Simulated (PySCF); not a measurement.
**Al2H6S2 (SMILES [AlH2-]1[SH+][AlH2-][SH+]1): BLYP/6-311G(d,p)**

What is the vertical ionisation energy of Al2H6S2 at BLYP/6-311G**? 

Program for the calculation: PySCF 2.14.0.

1 further run of the same task is left out (set aside as unsound or not needed).

## Step 1: The system as given

The species is Al2H6S2 (10 atoms), meant as a singlet with charge 0. As SMILES, `[AlH2-]1[SH+][AlH2-][SH+]1`. The shape is that of a PBE0-D4/def2-TZVP optimisation.

Bond lengths: Al1–S2 2.373 Å, S2–Al3 2.373 Å, Al1–S4 2.373 Å, Al3–S4 2.373 Å, Al1–H5 1.582 Å, Al1–H6 1.579 Å, S2–H7 1.345 Å, Al3–H8 1.582 Å, Al3–H9 1.579 Å, S4–H10 1.345 Å. Some angles: Al1–S2–Al3 83.3°, S2–Al1–S4 95.7°, S2–Al3–S4 95.7°, Al1–S4–Al3 83.3°, Al1–S2–H7 95.3°, Al3–S2–H7 95.3°, S2–Al1–H5 108.7°, S2–Al1–H6 106.1°, S4–Al1–H5 108.7°, S4–Al1–H6 106.0°.

## Step 2: A single-point energy at BLYP/6-311G(d,p)

Input file run.py:

```python
from pyscf import gto, dft

mol = gto.M(
    atom='''
Al    -0.876700     1.141600    -0.696500
S      0.577400     1.173900     1.178200
Al     0.373900    -1.185300     1.028500
S     -0.708800    -1.193400    -1.082800
H     -0.178100     1.904600    -1.893800
H     -2.329500     1.385800    -0.127000
H      1.709600     1.247400     0.456500
H      1.818000    -1.809500     0.859600
H     -0.726500    -1.597000     2.084100
H      0.423800    -1.119400    -1.803900
''',
    max_memory=1860,
    basis='6-311g**',
    verbose=4,
)

mf = dft.RKS(mol)
mf.xc = 'blyp'
mf.grids.level = 4
mf.conv_tol = 1e-10
mf.kernel()
if not mf.converged:
    mf = mf.newton().run(mf.mo_coeff, mf.mo_occ)

e_final = mf.e_tot
print('E = %.10f Eh' % e_final)
```

Started as:

```console
$ OMP_NUM_THREADS=1 python run.py
```

What it wrote:

```text
PySCF version 2.14.0

[... 80 lines left out ...]
converged SCF energy = -1284.95934121618
E = -1284.9593412162 Eh
```

It took 25 s on 1 thread of Arm Neoverse V2, shared host; peak memory 0.9 GiB.

## Step 3: The doublet cation

Input file calc.py:

```python
from pyscf import gto, dft

system = gto.M(
    atom=[
    ('Al', (-0.876700, 1.141600, -0.696500)),
    ('S', (0.577400, 1.173900, 1.178200)),
    ('Al', (0.373900, -1.185300, 1.028500)),
    ('S', (-0.708800, -1.193400, -1.082800)),
    ('H', (-0.178100, 1.904600, -1.893800)),
    ('H', (-2.329500, 1.385800, -0.127000)),
    ('H', (1.709600, 1.247400, 0.456500)),
    ('H', (1.818000, -1.809500, 0.859600)),
    ('H', (-0.726500, -1.597000, 2.084100)),
    ('H', (0.423800, -1.119400, -1.803900)),
],
    charge=1,
    max_memory=1860,
    spin=1,
    basis='6-311g**',
    verbose=3,
)

mf = dft.UKS(system, xc='blyp')
mf.grids.level = 4
mf.conv_tol = 1e-10
mf.kernel()
if not mf.converged:
    mf = mf.newton().run(mf.mo_coeff, mf.mo_occ)

e_final = mf.e_tot
print('E = %.10f Eh' % e_final)
```

Started as:

```console
$ OMP_NUM_THREADS=1 python calc.py
```

What it wrote:

```text
WARN: HOMO -0.297890461002172 >= LUMO -0.297890461002169

WARN: HOMO -0.417604236664447 >= LUMO -0.417489211219468

WARN: HOMO -0.443984677487253 >= LUMO -0.443142652401807

WARN: HOMO -0.443941872149076 >= LUMO -0.443232307440551

WARN: HOMO -0.443999353872282 >= LUMO -0.443217967962903

WARN: HOMO -0.444123226186689 >= LUMO -0.443250833717349

WARN: HOMO -0.444082055170187 >= LUMO -0.443311623057842

WARN: HOMO -0.444150488174184 >= LUMO -0.443326974157922

WARN: HOMO -0.44409634745458 >= LUMO -0.443333887132541

WARN: HOMO -0.444084587715195 >= LUMO -0.4433229424314

WARN: HOMO -0.444087541826628 >= LUMO -0.44332756714123

WARN: HOMO -0.444090517851101 >= LUMO -0.44332865228548

WARN: HOMO -0.444089743564502 >= LUMO -0.44332763477127

WARN: HOMO -0.444089754201854 >= LUMO -0.443327095383062

WARN: HOMO -0.444089764993801 >= LUMO -0.443326921618295

WARN: HOMO -0.444089671348341 >= LUMO -0.443326986415525

WARN: HOMO -0.444089751422804 >= LUMO -0.443326928023042

WARN: HOMO -0.444089455529185 >= LUMO -0.443326994154286

SCF not converged.
SCF energy = -1284.60804652061 after 50 cycles  <S^2> = 0.75262505  2S+1 = 2.0026233

WARN: HOMO -0.444096909145165 >= LUMO -0.443324398480841

converged SCF energy = -1284.60804653908  <S^2> = 0.75262499  2S+1 = 2.0026233
E = -1284.6080465391 Eh
```

Wall time 2.2 min (1 thread of Arm Neoverse V2, shared host); peak memory 1.1 GiB.

## Step 4: Summary of results

Level: BLYP/6-311G**.

| quantity | value |
| --- | --- |
| singlet Al2H6S2: total energy | -1284.95934 Eh |
| singlet Al2H6S2: dipole moment | 2.02 D |
| singlet Al2H6S2: HOMO energy | -7.07 eV |
| singlet Al2H6S2: LUMO energy | -1.38 eV |
| singlet Al2H6S2: HOMO–LUMO gap | 5.68 eV |
| doublet cation: total energy | -1284.60805 Eh |
| doublet cation: HOMO energy (highest over α and β) | -12.08 eV |
| doublet cation: LUMO energy (lowest over α and β) | -12.06 eV |
| doublet cation: ⟨S²⟩ | 0.753 |
| vertical ionisation energy (to the doublet cation) | 9.559 eV |

What this shows: Removing an electron at fixed nuclei costs 9.56 eV (922 kJ/mol). −ε(HOMO) before ionisation, 7.07 eV, is 2.49 eV below this ionisation energy. Mulliken charges (singlet Al2H6S2) run from -0.22 on S2 to +0.43 on Al1; they depend strongly on the basis.
